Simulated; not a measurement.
# AlSiO2: one candidate of a structure search, part 3 of 3

Aim: relax a trial structure of AlSiO2 and see where it ends.

DFT PBE, scalar-relativistic, plane waves, PAW. Earlier steps stand in the parts before.

### Step 6. Full relaxation

The end of the coarse run is made exact in the group found at a tolerance of 0.06 Å and reduced to its primitive cell.

input.yaml

```yaml
crystal:
  lattice:
    - [2.6805143851, 0.0, 0.0]
    - [-1.3402571925, 2.3213935527, 0.0]
    - [0.0, 0.0, 10.7999947661]
  atoms:
    - { symbol: Al, position: [0.0, 0.0, 0.5] }
    - { symbol: Si, position: [0.0, 0.0, 0.0] }
    - { symbol: O, position: [0.6666666667, 0.3333333333, 0.0851751224] }
    - { symbol: O, position: [0.3333333333, 0.6666666667, 0.9148248776] }
basis:
  ecutwfc: 420
kpoints:
  mp_grid: { grid: [18, 18, 6] }
hamiltonian:
  xc: pbe
scf:
  occupations: { method: gaussian, width: 0.1 }
output:
  forces: true
  stress: true
  eigenvalues: true
relax:
  adjacent_minimum: "off"
  f_tol: 0.01
  max_steps: 80
  cell: { stress_tol: 0.05 }
```

The run is started by

```
$ dft run input.yaml --threads 1 --pin off --max-ram 2048MiB --backend cpu --events-out ev --progress --plain --runs-dir out
```

What it wrote:

```text
Warning: RAYON_NUM_THREADS=1 ignored (pool sized by the plan → 1); use --threads N
Engine: dft, x86_64-unknown-linux-gnu
Pseudopotentials: kind: paw
Pseudopotential: Al, paw, valence charge 3, recommended cutoff 420 eV (normal), Al.paw
Pseudopotential: Si, paw, valence charge 4, recommended cutoff 420 eV (normal), Si.paw
Pseudopotential: O, paw, valence charge 6, recommended cutoff 420 eV (normal), O.paw
Functional definition: PBE
  parameter kappa = 0.804
  parameter beta = 0.06672455060314922
  exchange = pbe_x(kappa = kappa, mu = beta*pi^2/3)
  correlation = pbe_c(beta = beta)
Crystal: 4 atoms, lattice volume = 67.203 Å³
Basis set: ecut = 420 eV, 1351 PW (Γ), exchange–correlation on 36×36×150 points (8 copies of the dense FFT grid, shifted against one another)
Bands: 14, of which v1, the nominal top of the filled ones, is band 10 counted from 1 (9 counted from 0)
Symmetry: 12 space group operations
Space group: P-3m1 (ITA 164), of the structure as read, at distance tolerance 4.1e-5 Å
k-points: 202 of 1944
Non-local potential: Al, projectors of the file, l = 0: 2, l = 1: 2, l = 2: 1
Non-local potential: Si, projectors of the file, l = 0: 2, l = 1: 2, l = 2: 2
Non-local potential: O, projectors of the file, l = 0: 2, l = 1: 2, l = 2: 1
PAW form: soft (Blöchl's): semilocal exchange-correlation on the pseudo side does not see the compensation charge
PAW one-centre angular grid: Al, 110 points (default); XC on 64 Gauss nodes
PAW one-centre angular grid: Si, 110 points (default); XC on 64 Gauss nodes
PAW one-centre angular grid: O, 110 points (default); XC on 64 Gauss nodes
Initial density: superposition of atomic densities (neutral atoms: chi_scale 0, normalization atom), corrected by the library's trained network
Initial wavefunctions: pseudopotential atomic-orbital guess
Functional: x = pbe(κ = 0.804, μ = 0.2195149727645171), c = pbe(β = 0.06672455060314922)
SCF iter   1: F=—  HF=-2309.952879 eV  |F-HF|=—  |Δ(HF+E_count)|=         —  Δρ=3.31e-3  dr2=1.19e-2  ethr=1.77e-3  ⟨swp⟩=7.0  Hψ=21006  notcnv=0
preconditioner: auto → LDOS  [insulator: Δε(μ)=0.156 eV  Ē_g=11.479 eV  σ=0.100 eV  W_gap=0.73  n_scr=6 (ndim 8)  ℏωp=17.5 eV  f_vac=0.208  D(μ)=0.30/eV (n_scr^D=2)  ε∞_Penn≈3.3  β→1.0]
SCF iter   2: F=—  HF=-2309.954888 eV  |F-HF|=—  |Δ(HF+E_count)|=   2.01e-3  Δρ=3.91e-3  dr2=7.53e-3  ethr=6.27e-5  ⟨swp⟩=2.1  Hψ=7000  notcnv=0  defer=62
SCF iter   3: F=—  HF=-2309.953180 eV  |F-HF|=—  |Δ(HF+E_count)|=   1.71e-3  Δρ=1.69e-3  dr2=1.54e-3  ethr=3.97e-5  ⟨swp⟩=2.1  Hψ=4978  notcnv=0  defer=62
SCF iter   4: F=—  HF=-2309.952877 eV  |F-HF|=—  |Δ(HF+E_count)|=   3.03e-4  Δρ=3.84e-4  dr2=8.05e-5  ethr=8.10e-6  ⟨swp⟩=2.2  Hψ=4850  notcnv=0  defer=61
SCF iter   5: F=—  HF=-2309.952907 eV  |F-HF|=—  |Δ(HF+E_count)|=   3.03e-5  Δρ=7.26e-5  dr2=4.54e-6  ethr=4.24e-7  ⟨swp⟩=2.0  Hψ=4464  notcnv=0  defer=61
SCF iter   6: F=-2309.952910 eV  HF=-2309.952910 eV  |F-HF|=7.83e-8  |Δ(HF+E_count)|=   2.81e-6  Δρ=1.13e-5  dr2=7.86e-8  ethr=5.26e-10  ⟨swp⟩=7.8  Hψ=18681  notcnv=0
SCF 1 converged in 6 iterations: F = -2309.952910 eV  dr2 = 7.86e-8
relax step   1: F+E_penalty+E_count = -2309.95290996 eV  Δ(F+E_penalty+E_count) = +0.000e0 eV  max|allowed force component| = 1.486e-2 eV/Å  Δτ_max = 0.0000 Å  P = +1.334 GPa  Ω = 67.203 Å³  (6 SCF iters, dr2 threshold 1.00e-7 eV, accepted)
Crystal: 4 atoms, lattice volume = 67.920 Å³
Initial density: handed on by an earlier stage of this run
Initial wavefunctions: those handed on with the density
iter 1 solved again at ethr=5.88e-6 eV; its pass at ethr=3.10e-3 eV (dr2=1.12e-3 eV) is discarded
SCF iter   1: F=—  HF=-2309.955323 eV  |F-HF|=—  |Δ(HF+E_count)|=         —  Δρ=9.80e-4  dr2=1.08e-3  ethr=5.88e-6  ⟨swp⟩=2.1  Hψ=20769  notcnv=0
preconditioner: auto → LDOS  [insulator: Δε(μ)=0.126 eV  Ē_g=11.535 eV  σ=0.100 eV  W_gap=0.61  n_scr=6 (ndim 8)  ℏωp=17.5 eV  f_vac=0.211  D(μ)=0.53/eV (n_scr^D=4)  ε∞_Penn≈3.3  β→1.0]
SCF iter   2: F=—  HF=-2309.955004 eV  |F-HF|=—  |Δ(HF+E_count)|=   3.19e-4  Δρ=7.06e-4  dr2=2.81e-4  ethr=5.67e-6  ⟨swp⟩=2.1  Hψ=4400  notcnv=0
SCF iter   3: F=—  HF=-2309.955008 eV  |F-HF|=—  |Δ(HF+E_count)|=   3.62e-6  Δρ=6.34e-4  dr2=2.21e-4  ethr=1.48e-6  ⟨swp⟩=2.0  Hψ=4526  notcnv=0
SCF iter   4: F=—  HF=-2309.954949 eV  |F-HF|=—  |Δ(HF+E_count)|=   5.84e-5  Δρ=2.36e-4  dr2=3.34e-5  ethr=1.16e-6  ⟨swp⟩=2.7  Hψ=4300  notcnv=0
SCF iter   5: F=—  HF=-2309.954939 eV  |F-HF|=—  |Δ(HF+E_count)|=   9.67e-6  Δρ=5.90e-5  dr2=1.77e-6  ethr=1.76e-7  ⟨swp⟩=2.2  Hψ=4158  notcnv=0
SCF iter   6: F=-2309.954939 eV  HF=-2309.954939 eV  |F-HF|=1.28e-8  |Δ(HF+E_count)|=   5.23e-7  Δρ=6.65e-6  dr2=2.89e-8  ethr=2.11e-9  ⟨swp⟩=8.0  Hψ=16565  notcnv=0
SCF 2 converged in 6 iterations: F = -2309.954939 eV  dr2 = 2.89e-8
relax step   2: F+E_penalty+E_count = -2309.95493891 eV  Δ(F+E_penalty+E_count) = -2.029e-3 eV  max|allowed force component| = 7.116e-2 eV/Å  Δτ_max = 0.0079 Å  P = +0.626 GPa  Ω = 67.920 Å³  energy of the carried Pulay correction = -1.672e-3 eV  (6 SCF iters, dr2 threshold 4.00e-7 eV, accepted)
Crystal: 4 atoms, lattice volume = 68.363 Å³
iter 1 solved again at ethr=2.62e-6 eV; its pass at ethr=3.10e-3 eV (dr2=4.98e-4 eV) is discarded
SCF iter   1: F=—  HF=-2309.954800 eV  |F-HF|=—  |Δ(HF+E_count)|=         —  Δρ=6.74e-4  dr2=4.68e-4  ethr=2.62e-6  ⟨swp⟩=2.0  Hψ=20016  notcnv=0
preconditioner: auto → LDOS  [insulator: Δε(μ)=0.147 eV  Ē_g=11.479 eV  σ=0.100 eV  W_gap=0.69  n_scr=6 (ndim 8)  ℏωp=17.4 eV  f_vac=0.211  D(μ)=0.47/eV (n_scr^D=2)  ε∞_Penn≈3.3  β→1.0]
SCF iter   2: F=—  HF=-2309.954760 eV  |F-HF|=—  |Δ(HF+E_count)|=   4.02e-5  Δρ=9.45e-4  dr2=4.25e-4  ethr=2.46e-6  ⟨swp⟩=2.0  Hψ=4747  notcnv=0
SCF iter   3: F=—  HF=-2309.954639 eV  |F-HF|=—  |Δ(HF+E_count)|=   1.21e-4  Δρ=2.23e-4  dr2=3.20e-5  ethr=2.24e-6  ⟨swp⟩=2.0  Hψ=4392  notcnv=0
SCF iter   4: F=—  HF=-2309.954629 eV  |F-HF|=—  |Δ(HF+E_count)|=   9.98e-6  Δρ=3.72e-5  dr2=1.26e-6  ethr=1.68e-7  ⟨swp⟩=2.1  Hψ=4278  notcnv=0
SCF iter   5: F=-2309.954629 eV  HF=-2309.954629 eV  |F-HF|=5.83e-8  |Δ(HF+E_count)|=   1.07e-7  Δρ=9.52e-6  dr2=1.50e-7  ethr=2.11e-9  ⟨swp⟩=7.4  Hψ=16517  notcnv=0
SCF 3 converged in 5 iterations: F = -2309.954629 eV  dr2 = 1.50e-7
relax step   3: F+E_penalty+E_count = -2309.95462869 eV  Δ(F+E_penalty+E_count) = +3.102e-4 eV  max|allowed force component| = 2.027e-2 eV/Å  Δτ_max = 0.0022 Å  P = +0.077 GPa  Ω = 68.363 Å³  energy of the carried Pulay correction = -2.694e-3 eV  (5 SCF iters, dr2 threshold 4.00e-7 eV, accepted)
[... from here on, the SCF cycles and remarks between the steps are left out ...]
relax step   4: F+E_penalty+E_count = -2309.95446759 eV  Δ(F+E_penalty+E_count) = +1.611e-4 eV  max|allowed force component| = 7.425e-4 eV/Å  Δτ_max = 0.0003 Å  P = -0.002 GPa  Ω = 68.444 Å³  energy of the carried Pulay correction = -2.881e-3 eV  (5 SCF iters, dr2 threshold 3.37e-8 eV, accepted)
relax step   5: F+E_penalty+E_count = -2309.95769811 eV  Δ(F+E_penalty+E_count) = -3.231e-3 eV  max|allowed force component| = 2.117e-3 eV/Å  Δτ_max = 0.0000 Å  P = +0.084 GPa  Ω = 68.444 Å³  stress off target by 1.44e-1 GPa  SCF on the basis re-selected at this cell (its energy is not comparable with the rows above)  (7 SCF iters)
relax step   6: F+E_penalty+E_count = -2309.95684956 eV  Δ(F+E_penalty+E_count) = +8.485e-4 eV  max|allowed force component| = 1.266e-2 eV/Å  Δτ_max = 0.0051 Å  P = -0.048 GPa  Ω = 68.894 Å³  energy of the carried Pulay correction = -1.114e-3 eV  (6 SCF iters, dr2 threshold 5.18e-8 eV, accepted)
relax step   7: F+E_penalty+E_count = -2309.95564569 eV  Δ(F+E_penalty+E_count) = +1.204e-3 eV  max|allowed force component| = 8.236e-3 eV/Å  Δτ_max = 0.0070 Å  P = -0.067 GPa  Ω = 69.419 Å³  energy of the carried Pulay correction = -2.469e-3 eV  (6 SCF iters, dr2 threshold 1.83e-8 eV, accepted)
relax step   8: F+E_penalty+E_count = -2309.95553004 eV  Δ(F+E_penalty+E_count) = +1.157e-4 eV  max|allowed force component| = 2.639e-3 eV/Å  Δτ_max = 0.0010 Å  P = -0.021 GPa  Ω = 69.465 Å³  energy of the carried Pulay correction = -2.595e-3 eV  (5 SCF iters, dr2 threshold 1.93e-8 eV, accepted)
relax step   9: F+E_penalty+E_count = -2309.95843604 eV  Δ(F+E_penalty+E_count) = -2.906e-3 eV  max|allowed force component| = 1.369e-3 eV/Å  Δτ_max = 0.0000 Å  P = +0.018 GPa  Ω = 69.465 Å³  stress off target by 8.63e-2 GPa  SCF on the basis re-selected at this cell (its energy is not comparable with the rows above)  (6 SCF iters)
relax step  10: F+E_penalty+E_count = -2309.95716230 eV  Δ(F+E_penalty+E_count) = +1.274e-3 eV  max|allowed force component| = 6.046e-3 eV/Å  Δτ_max = 0.0081 Å  P = +0.034 GPa  Ω = 70.067 Å³  energy of the carried Pulay correction = -1.501e-3 eV  (6 SCF iters, dr2 threshold 1.86e-8 eV, accepted)
relax step  11: F+E_penalty+E_count = -2309.95683218 eV  Δ(F+E_penalty+E_count) = +3.301e-4 eV  max|allowed force component| = 5.119e-3 eV/Å  Δτ_max = 0.0013 Å  P = -0.004 GPa  Ω = 70.201 Å³  energy of the carried Pulay correction = -1.848e-3 eV  (6 SCF iters, dr2 threshold 6.74e-9 eV, accepted)
iter 1 solved again at ethr=3.82e-7 eV; its pass at ethr=3.10e-3 eV (dr2=7.25e-5 eV) is discarded
SCF iter   1: F=—  HF=-2309.958319 eV  |F-HF|=—  |Δ(HF+E_count)|=         —  Δρ=1.35e-4  dr2=1.01e-6  ethr=3.82e-7  ⟨swp⟩=3.4  Hψ=29812  notcnv=0
preconditioner: auto → LDOS  [insulator: Δε(μ)=0.156 eV  Ē_g=11.432 eV  σ=0.100 eV  W_gap=0.72  n_scr=6 (ndim 8)  ℏωp=17.2 eV  f_vac=0.221  D(μ)=0.43/eV (n_scr^D=2)  ε∞_Penn≈3.3  β→1.0]
SCF iter   2: F=—  HF=-2309.958780 eV  |F-HF|=—  |Δ(HF+E_count)|=   4.61e-4  Δρ=4.06e-5  dr2=7.48e-7  ethr=5.31e-9  ⟨swp⟩=3.5  Hψ=6202  notcnv=0
SCF iter   3: F=—  HF=-2309.958779 eV  |F-HF|=—  |Δ(HF+E_count)|=   1.33e-6  Δρ=2.29e-5  dr2=2.48e-7  ethr=3.94e-9  ⟨swp⟩=2.0  Hψ=4519  notcnv=0
SCF iter   4: F=—  HF=-2309.958780 eV  |F-HF|=—  |Δ(HF+E_count)|=   1.03e-6  Δρ=5.54e-6  dr2=1.53e-8  ethr=1.31e-9  ⟨swp⟩=2.0  Hψ=4194  notcnv=0
SCF iter   5: F=—  HF=-2309.958780 eV  |F-HF|=—  |Δ(HF+E_count)|=   1.07e-7  Δρ=1.36e-6  dr2=1.54e-9  ethr=8.05e-11  ⟨swp⟩=2.0  Hψ=4431  notcnv=0
SCF iter   6: F=-2309.958780 eV  HF=-2309.958780 eV  |F-HF|=2.46e-11  |Δ(HF+E_count)|=   6.26e-9  Δρ=1.72e-7  dr2=3.58e-11  ethr=1.00e-12  ⟨swp⟩=5.6  Hψ=16187  notcnv=0
SCF 12 converged in 6 iterations: F = -2309.958780 eV  dr2 = 3.58e-11
relax step  12: F+E_penalty+E_count = -2309.95877977 eV  Δ(F+E_penalty+E_count) = -1.948e-3 eV  max|allowed force component| = 4.284e-3 eV/Å  Δτ_max = 0.0000 Å  P = +0.012 GPa  Ω = 70.201 Å³  stress off target by 4.81e-2 GPa  SCF on the basis re-selected at this cell (its energy is not comparable with the rows above)  (6 SCF iters)
basis re-selected at this cell: Δ(F+E_penalty+E_count) = -1.948e-3 eV, ΔP = +0.016 GPa vs the last step (what re-selecting the basis moved, of the pressure what is left beyond the Pulay correction that the steps carried, after the strain that the cell walked since its last selection, with what the two solves' SCF thresholds leave and, on support functions, any second-order correction that the steps lacked; it is no measure of the basis error at this ecutwfc). This SCF's stress stands 4.81e-2 GPa from its target on what of the cell is left free (relax.cell.stress_tol is 5.00e-2 GPa) and its largest allowed force component is 4.28e-3 eV/Å (relax.f_tol is 1.00e-2 eV/Å): within both
SCF converged after 6 iterations
Free energy (F): -2309.958780 eV
Harris-Foulkes:  -2309.958780 eV  (|F-HF|=2.46e-11)
Internal energy: -2309.956649 eV  (E = F + TS)
E sigma→0 (E₀):  -2309.957714 eV
Entropy (-TS):   -0.002131 eV (-0.533 meV/atom)
Fermi energy:    4.691829 eV
--- Per-component energies (eV) ---
  E_band       = -107.506825
  E_kinetic    = 424.870360
  E_local      = -3158.242589  (includes V_loc(G=0)·N_el)
  E_nonlocal   = 128.620391
  E_hartree    = 1421.198663
  E_xc         = -244.050565
  E_vxc        = -266.370520  (∫ρ·V_xc dr)
  E_paw        = -1297.181678  (= ΣΔE_a)
  E_vpaw       = -78.786874  (= ΣTr[D̂ρ^β])
  E_aug_tail   = 0.005026  (compensation charges beyond the density's cutoff)
  E_ewald      = 414.823742
  E_smearing   = -0.002131  (= −TS)
  E_closure    = 0.000000  (closes the sum)
  Σ components = -2309.958780   (vs F -2309.958780, Δ=0.00e0)
--- Forces (eV/Å), atoms counted from 1 ---
  atom   1  Al     0.00000000    -0.00000000     0.00000000
  atom   2  Si     0.00000000     0.00000000     0.00000000
  atom   3  O     -0.00000000     0.00000000    -0.00428408
  atom   4  O      0.00000000    -0.00000000     0.00428408
  max |Σ_I F_I| component: 4.63e-17 eV/Å
--- Stress (GPa, compression-positive) ---
       -0.006708      -0.000000      -0.000000
       -0.000000      -0.006708      -0.000000
       -0.000000      -0.000000       0.048064
  P = ⅓ Tr σ = 0.0115 GPa (0.115 kbar)
--- Band table (eV; the first three rows and the last of 202) ---
  k-point 0: bands = ["-20.9637", "-17.2355", "-4.4857", "-4.0648", "-1.9003", "-1.9003", "-0.8426", "-0.8426", "-0.5736", "2.6211", "6.4985", "8.2886", "8.5058", "10.5285"]
  k-point 1: bands = ["-20.9637", "-17.2355", "-4.4841", "-4.0666", "-1.9000", "-1.9000", "-0.8426", "-0.8426", "-0.5709", "2.6134", "6.5515", "8.1485", "8.5463", "10.6270"]
  k-point 2: bands = ["-20.9637", "-17.2355", "-4.4817", "-4.0704", "-1.9002", "-1.9002", "-0.8427", "-0.8427", "-0.5661", "2.5980", "6.6754", "7.9094", "8.5784", "10.8210"]
  k-point 201: bands = ["-17.3997", "-17.3997", "-7.6389", "-5.4806", "-5.4806", "-3.8756", "-0.5898", "-0.5898", "4.0405", "4.0405", "6.0743", "10.2985", "10.6398", "11.7748"]
--- Relaxed structure (9 steps of the walk, 9 accepted, 3 SCFs on fresh bases) ---
  F+E_penalty+E_count = -2309.95877977 eV   max|allowed force component| = 4.284e-3 eV/Å   (the final SCF, on the basis selected at the relaxed cell)
  cell:  # Å, volume = 70.2012 Å³
    - [2.69530638131337, -2.9026805675253305e-11, -1.4319516187503443e-28]
    - [-1.347653190631547, 2.3342037972141987, 7.159970694883358e-29]
    - [-5.769673073860748e-28, -2.9819709627113907e-49, 11.158291478230506]
  atoms:
    - { symbol: Al, position: [-4.60965723474e-33, -4.956257945729428e-33, 0.5] }
    - { symbol: Si, position: [3.360481544494182e-34, 2.7317753036257168e-33, -1.0038913869557569e-20] }
    - { symbol: O, position: [0.6666666666666667, 0.3333333333333333, 0.08215311717277028] }
    - { symbol: O, position: [0.3333333333333332, 0.6666666666666667, 0.9178468828272297] }
```

Wall time 2.4 min (1 thread of Intel Xeon Platinum 8488C (Sapphire Rapids), shared host); peak memory 0.53 GiB.

The steps of the relaxation:

| step | E - E(step 1) (eV/cell) | largest force component (eV/Å) | pressure (GPa) | volume (Å³) |
| --- | --- | --- | --- | --- |
| 1 | 0.0000 | 0.0149 | 1.33 | 67.20 |
| 2 | -0.0020 | 0.0712 | 0.63 | 67.92 |
| 3 | -0.0017 | 0.0203 | 0.08 | 68.36 |
| 4 | -0.0016 | 0.0007 | 0.00 | 68.44 |
| 5 | -0.0048 | 0.0021 | 0.08 | 68.44 |
| 6 | -0.0039 | 0.0127 | -0.05 | 68.89 |
| 7 | -0.0027 | 0.0082 | -0.07 | 69.42 |
| 8 | -0.0026 | 0.0026 | -0.02 | 69.46 |
| 9 | -0.0055 | 0.0014 | 0.02 | 69.46 |
| 10 | -0.0043 | 0.0060 | 0.03 | 70.07 |
| 11 | -0.0039 | 0.0051 | 0.00 | 70.20 |
| 12 | -0.0059 | 0.0043 | 0.01 | 70.20 |

Step 1 is the start. Steps 5, 9, 12 each repeat the geometry before them on a plane-wave basis chosen anew, so the energy can jump there without any move. The walk judges its steps with a correction for the finite basis (Pulay term) that this column leaves out, so accepted steps can climb here and lower ones be refused.

|  | before | after | change |
| --- | --- | --- | --- |
| a (Å) | 2.681 | 2.695 | +0.6 % |
| b (Å) | 2.681 | 2.695 | +0.6 % |
| c (Å) | 10.800 | 11.158 | +3.3 % |
| volume (Å³/atom) | 16.80 | 17.55 | +4.5 % |
| shortest distance (Å) | 1.800 | 1.806 | +0.3 % |
| space group (0.01 Å) | P-3m1 | P-3m1 | same |

The run keeps the 12 symmetry operations of the start, so it could not have lowered the symmetry.

### Step 7. Summary of results

This closing draws on all 3 parts. Changes of volume or cell count from the first structure of part 1.

| quantity | value |
| --- | --- |
| symmetry at the end (tolerance 0.05 Å) | space group P-3m1 (No. 164) |
| conventional cell | a = 2.695 Å, b = 2.695 Å, c = 11.158 Å, α = 90.00°, β = 90.00°, γ = 120.00° |
| volume | 17.55 Å³/atom |
| energy over the elements (uncorrected; H, N, O, F and Cl as molecules) | -1.68 eV/atom |
| gap on the mesh | none (metal) |

What this shows: The space group P-3m1 (No. 164) is kept, and the volume per atom grows by 175.8 % from the first guess. It lies below the elements, which doesn't yet make it stable: competing phases were not computed in this session. No finished test with a distortion of lower symmetry is shown, so the end may be a saddle point. Some metallic runs here have no spin polarisation while others do, so their energies compare only roughly. Layers here are held mostly by dispersion, which this level lacks, so their spacing and the stiffness across them are unreliable there. Other magnetic orders were not searched.
